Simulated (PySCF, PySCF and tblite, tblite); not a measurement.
# C5H9F2N: a path driven as pyramidal inversion, and NMR exchange, part 2 of 2

PySCF and tblite. Atoms count from 0.

## 8. Shieldings, saddle of leg 1: PBE0/pcSseg-1

What the job is given:

```
{"job": {"kind": "nmr", "xc": "PBE0", "basis": "pcSseg-1", "pop": false}, "charge": 0, "multiplicity": 1}
F      2.544534     0.465076     1.007476
C      1.668516    -0.356697     0.375283
F      2.421876    -1.144171    -0.434234
C      0.656059     0.446569    -0.430027
C     -0.328382    -0.485072    -1.146096
C     -1.386829    -0.795251    -0.081792
N     -1.315260     0.334960     0.799331
C     -0.250531     1.249350     0.510826
H      1.207331    -1.001912     1.136885
H      1.209296     1.082124    -1.123688
H      0.156985    -1.380725    -1.528277
H     -0.781262     0.050133    -1.979752
H     -2.382701    -0.903859    -0.530972
H     -1.155630    -1.739008     0.441059
H     -1.936448     0.456529     1.571052
H      0.280216     1.563690     1.416804
H     -0.607768     2.158264    -0.003877
```

Standard output:

```text
coarse grid: 14248 points
cycle   1  E = -449.6998606054  dE =  1.131e+00  |g| = 7.037e-01  |ddm| = 3.566e+00
cycle   2  E = -449.6349826894  dE =  6.488e-02  |g| = 9.763e-01  |ddm| = 1.001e+00
cycle   3  E = -449.7874116263  dE = -1.524e-01  |g| = 5.091e-02  |ddm| = 5.915e-01
cycle   4  E = -449.7877360300  dE = -3.244e-04  |g| = 3.162e-02  |ddm| = 6.117e-02
cycle   5  E = -449.7879558378  dE = -2.198e-04  |g| = 5.732e-03  |ddm| = 3.103e-02
cycle   6  E = -449.7879624481  dE = -6.610e-06  |g| = 1.323e-03  |ddm| = 6.122e-03
final grid: 138592 points
cycle   7  E = -449.8470510629  dE = -4.915e-05  |g| = 9.747e-03  |ddm| = 3.489e-02
cycle   8  E = -449.8470350676  dE =  1.600e-05  |g| = 1.340e-02  |ddm| = 1.913e-02
cycle   9  E = -449.8470728664  dE = -3.780e-05  |g| = 9.340e-04  |ddm| = 1.084e-02
cycle  10  E = -449.8470730101  dE = -1.436e-07  |g| = 2.753e-04  |ddm| = 8.605e-04
cycle  11  E = -449.8470730216  dE = -1.151e-08  |g| = 6.499e-05  |ddm| = 2.235e-04
cycle  12  E = -449.8470730224  dE = -7.968e-10  |g| = 2.010e-05  |ddm| = 6.290e-05
converged SCF energy = -449.8470730224

GIAO shielding tensors (ppm)
atom      isotropic    diamagn.    paramagn.     s11        s22        s33       span
  0 F      315.918     471.416    -155.498    214.159    350.538    383.058    168.899
  1 C       63.466     242.901    -179.435     39.755     69.991     80.651     40.896
  2 F      317.337     471.884    -154.547    220.916    348.233    382.863    161.946
  3 C      139.170     250.155    -110.985    128.296    139.094    150.120     21.824
  4 C      157.848     248.211     -90.363    134.516    165.641    173.385     38.869
  5 C      140.314     242.777    -102.463    116.335    130.888    173.720     57.385
  6 N      248.309     323.964     -75.656    150.300    254.285    340.340    190.040
  7 C      137.585     243.638    -106.053    114.007    131.798    166.950     52.943
  8 H       25.834      28.968      -3.134     23.358     25.987     28.158      4.800
  9 H       29.441      30.932      -1.491     25.836     27.711     34.776      8.940
 10 H       29.666      30.143      -0.478     25.008     28.522     35.466     10.458
 11 H       29.711      30.264      -0.553     24.415     27.371     37.347     12.932
 12 H       28.197      28.007       0.190     23.183     26.020     35.386     12.203
 13 H       28.199      29.286      -1.087     23.796     25.591     35.209     11.413
 14 H       32.109      32.819      -0.710     21.279     29.941     45.108     23.829
 15 H       28.129      29.544      -1.416     24.051     26.743     33.592      9.541
 16 H       28.055      29.236      -1.181     21.980     26.307     35.879     13.900
```

Wall time 21 s (1 thread of Arm Neoverse V1, shared host); peak memory 0.84 GiB.

Key values: HOMO -5.88 eV, LUMO 1.30 eV; dipole 2.41 D.

## 9. Shieldings, end: PBE0/pcSseg-1

What the job is given:

```
{"job": {"kind": "nmr", "xc": "PBE0", "basis": "pcSseg-1", "pop": false}, "charge": 0, "multiplicity": 1}
F      2.592330     0.612724     0.885564
C      1.797990    -0.281431     0.244417
F      2.588091    -0.883564    -0.679482
C      0.616984     0.411150    -0.418682
C     -0.329022    -0.614015    -1.067799
C     -1.482523    -0.712511    -0.071197
N     -1.603680     0.660341     0.377387
C     -0.253426     1.135981     0.628251
H      1.502791    -1.048290     0.977968
H      1.020316     1.106336    -1.156681
H      0.160335    -1.569056    -1.248313
H     -0.698502    -0.224259    -2.014095
H     -2.414275    -1.037806    -0.534751
H     -1.229418    -1.415461     0.741562
H     -2.205046     0.763676     1.186217
H      0.108845     0.894300     1.640877
H     -0.221747     2.220312     0.508644
```

Standard output:

```text
coarse grid: 14248 points
cycle   1  E = -449.7014569447  dE =  1.092e+00  |g| = 7.094e-01  |ddm| = 3.569e+00
cycle   2  E = -449.6337523750  dE =  6.770e-02  |g| = 9.887e-01  |ddm| = 1.062e+00
cycle   3  E = -449.7908269569  dE = -1.571e-01  |g| = 5.522e-02  |ddm| = 6.171e-01
cycle   4  E = -449.7912513197  dE = -4.244e-04  |g| = 2.999e-02  |ddm| = 6.123e-02
cycle   5  E = -449.7914499045  dE = -1.986e-04  |g| = 6.606e-03  |ddm| = 3.026e-02
cycle   6  E = -449.7914593195  dE = -9.415e-06  |g| = 9.558e-04  |ddm| = 6.531e-03
final grid: 138592 points
cycle   7  E = -449.8515773967  dE = -5.197e-05  |g| = 9.299e-03  |ddm| = 3.054e-02
cycle   8  E = -449.8515634929  dE =  1.390e-05  |g| = 1.266e-02  |ddm| = 1.811e-02
cycle   9  E = -449.8515974985  dE = -3.401e-05  |g| = 8.690e-04  |ddm| = 1.013e-02
cycle  10  E = -449.8515976195  dE = -1.210e-07  |g| = 2.798e-04  |ddm| = 7.767e-04
cycle  11  E = -449.8515976313  dE = -1.180e-08  |g| = 6.421e-05  |ddm| = 1.986e-04
cycle  12  E = -449.8515976321  dE = -7.991e-10  |g| = 2.005e-05  |ddm| = 6.680e-05
converged SCF energy = -449.8515976321

GIAO shielding tensors (ppm)
atom      isotropic    diamagn.    paramagn.     s11        s22        s33       span
  0 F      314.113     471.430    -157.317    216.101    347.292    378.946    162.844
  1 C       61.204     242.924    -181.719     40.645     70.777     72.190     31.546
  2 F      306.063     471.511    -165.448    212.897    340.109    365.184    152.288
  3 C      141.852     250.552    -108.700    117.803    147.122    160.631     42.829
  4 C      156.899     246.886     -89.988    132.303    164.140    174.253     41.950
  5 C      136.981     246.981    -110.000    112.418    129.234    169.291     56.873
  6 N      212.382     319.761    -107.379    151.109    202.116    283.921    132.812
  7 C      136.823     245.546    -108.724    109.432    128.117    172.920     63.488
  8 H       25.965      29.261      -3.296     24.242     25.947     27.705      3.462
  9 H       29.108      31.038      -1.930     26.307     26.721     34.295      7.988
 10 H       30.025      30.305      -0.279     25.046     29.190     35.840     10.794
 11 H       29.684      29.971      -0.287     24.334     27.364     37.354     13.020
 12 H       28.511      28.763      -0.252     23.853     25.992     35.689     11.836
 13 H       28.994      30.449      -1.454     24.422     27.253     35.307     10.885
 14 H       31.198      31.523      -0.325     21.700     29.285     42.609     20.909
 15 H       28.913      30.608      -1.695     22.982     29.304     34.452     11.471
 16 H       28.143      29.249      -1.106     23.015     26.857     34.557     11.542
```

Wall time 21 s (1 thread of Arm Neoverse V1, shared host); peak memory 0.85 GiB.

This run: HOMO -6.60 eV, LUMO 1.16 eV; dipole 2.31 D.

## 10. The path in numbers

What the job is given:

```
{"job": {"smiles": "FC(F)C1CCNC1", "charge": 0, "mult": 1, "motion": "inversion", "what": "nitrogen in a ring", "atoms": [6], "drives": [{"terms": [["t", [14, 5, 7, 6], 0.3333333333333333], ["t", [5, 7, 14, 6], 0.3333333333333333], ["t", [7, 14, 5, 6], 0.3333333333333333]], "neg": true, "n": 8}], "study": "path", "level": {"kind": "nmr", "xc": "PBE0", "basis": "pcSseg-1"}, "fields": [200, 250, 500], "first": 3, "seed": 277, "kind": "path"}, "charge": 0, "multiplicity": 1}
F      2.648357     0.706582     0.759396
C      1.863938    -0.218728     0.151388
F      2.601221    -0.712243    -0.876114
C      0.575283     0.407876    -0.352283
C     -0.359439    -0.644366    -0.975474
C     -1.518812    -0.738878     0.035670
N     -1.627089     0.577325     0.640431
C     -0.251739     1.002492     0.823422
H      1.700320    -1.039431     0.867409
H      0.848349     1.181321    -1.073815
H      0.140522    -1.599334    -1.125076
H     -0.728425    -0.298634    -1.941015
H     -2.460347    -1.039224    -0.420406
H     -1.270347    -1.450193     0.828694
H     -2.097819     1.206655    -0.003694
H      0.106962     0.584140     1.769531
H     -0.177934     2.086670     0.882027
```

Standard output:

```text
stationary points (kcal/mol above the start)
  n  kind          group   xTB      DFT    lowest mode
  0  minimum      C1       0.00     0.00      52.3
  1  saddle       C1       5.37     2.77    -572.6
  2  minimum      C1       1.39     0.02      46.1

GFN2-xTB energies: T/K, barrier G, reaction G (kcal/mol), k forward, k back (1/s)
 150.00     3.90     1.02   6.52e+06      2e+08
 200.00     3.88     1.01   2.41e+08   3.06e+09
 250.00     3.85     1.00   2.22e+09   1.66e+10
 298.15     3.83     0.98   9.61e+09   5.07e+10
 350.00     3.82     0.97   3.02e+10   1.22e+11
 400.00     3.80     0.96   6.97e+10   2.32e+11
 500.00     3.79     0.93   2.29e+11   5.83e+11

PBE0/pcSseg-1 + D3(BJ) energies: T/K, barrier G, reaction G (kcal/mol), k forward, k back (1/s)
 150.00     1.30    -0.34   4.02e+10   1.26e+10
 200.00     1.28    -0.35   1.68e+11   6.87e+10
 250.00     1.25    -0.37   4.18e+11      2e+11
 298.15     1.23    -0.38   7.75e+11   4.08e+11
 350.00     1.21    -0.39   1.27e+12   7.21e+11
 400.00     1.20    -0.41   1.84e+12    1.1e+12
 500.00     1.19    -0.44   3.14e+12   2.02e+12
```

Barriers by level (kcal/mol; entropies in cal/(mol K)). Zero-point and thermal terms come from xTB in every row. ΔG‡ leaves symmetry out; the rate counts one path; effective ΔG‡, where given, is the barrier that would give that rate by Eyring's equation alone:

| level | ΔE‡ | with zero-point | ΔH‡ | ΔS‡ | ΔG‡ (298 K) | ΔE of reaction | k at 298 K (1/s) | effective ΔG‡ |
| --- | --- | --- | --- | --- | --- | --- | --- | --- |
| GFN2-xTB | 5.37 | 3.90 | 3.88 | 0.2 | 3.83 | 1.38 | 9.6e+09 | 3.83 |
| PBE0/pcSseg-1 + D3(BJ) | 2.77 | 1.30 | 1.28 | 0.2 | 1.23 | 0.02 | 7.8e+11 | 1.23 |

Sites that the driver pairs across this motion, and where their lines would merge (no couplings; faster rotations or exchange between molecules can average them sooner):

| nucleus | sites: shielding (ppm) | proton frequency (MHz) | spread (Hz) | coalescence (K) | lines at 298 K |
| --- | --- | --- | --- | --- | --- |
| ¹⁹F | F2: 300.6; F2 (end): 306.1 | 500 | 2589 | below 40 | – |
| ¹⁹F | F0: 309.3; F0 (end): 314.1 | 500 | 2261 | below 40 | – |
| ¹⁵N | N6: 203.6; N6 (end): 212.4 | 500 | 446 | below 40 | – |
| ¹³C | C7: 133.5; C7 (end): 136.8 | 500 | 423 | below 40 | – |
| ¹³C | C3: 138.9; C3 (end): 141.9 | 500 | 366 | below 40 | – |
| ¹³C | C4: 154.3; C4 (end): 156.9 | 500 | 324 | below 40 | – |
| ¹³C | C5: 134.8; C5 (end): 137.0 | 500 | 278 | below 40 | – |
| ¹H | H11: 30.12; H11 (end): 29.68 | 500 | 219 | below 40 | – |

Rows that set an atom against itself at the end compare its shielding in the two forms.

## 11. Summary of results

This closing draws on all 2 parts.

| quantity | value |
| --- | --- |
| barrier (PBE0/pcSseg-1 + D3(BJ)) | ΔE‡ 2.8, ΔG‡(298 K) 1.2 kcal/mol |
| barrier (GFN2-xTB) | ΔE‡ 5.4 kcal/mol |
| rate at 298 K | 7.8e+11 s⁻¹ |
| end of the path | 0.0 kcal/mol from the start |

The barrier is 2.8 kcal/mol at the DFT level (xTB: 5.4); with thermal terms and the count of paths the DFT value gives a rate of 7.8e+11 s⁻¹ at 298 K. An error of 1.4 kcal/mol changes that rate tenfold. It was not proven that each saddle links the two ends.
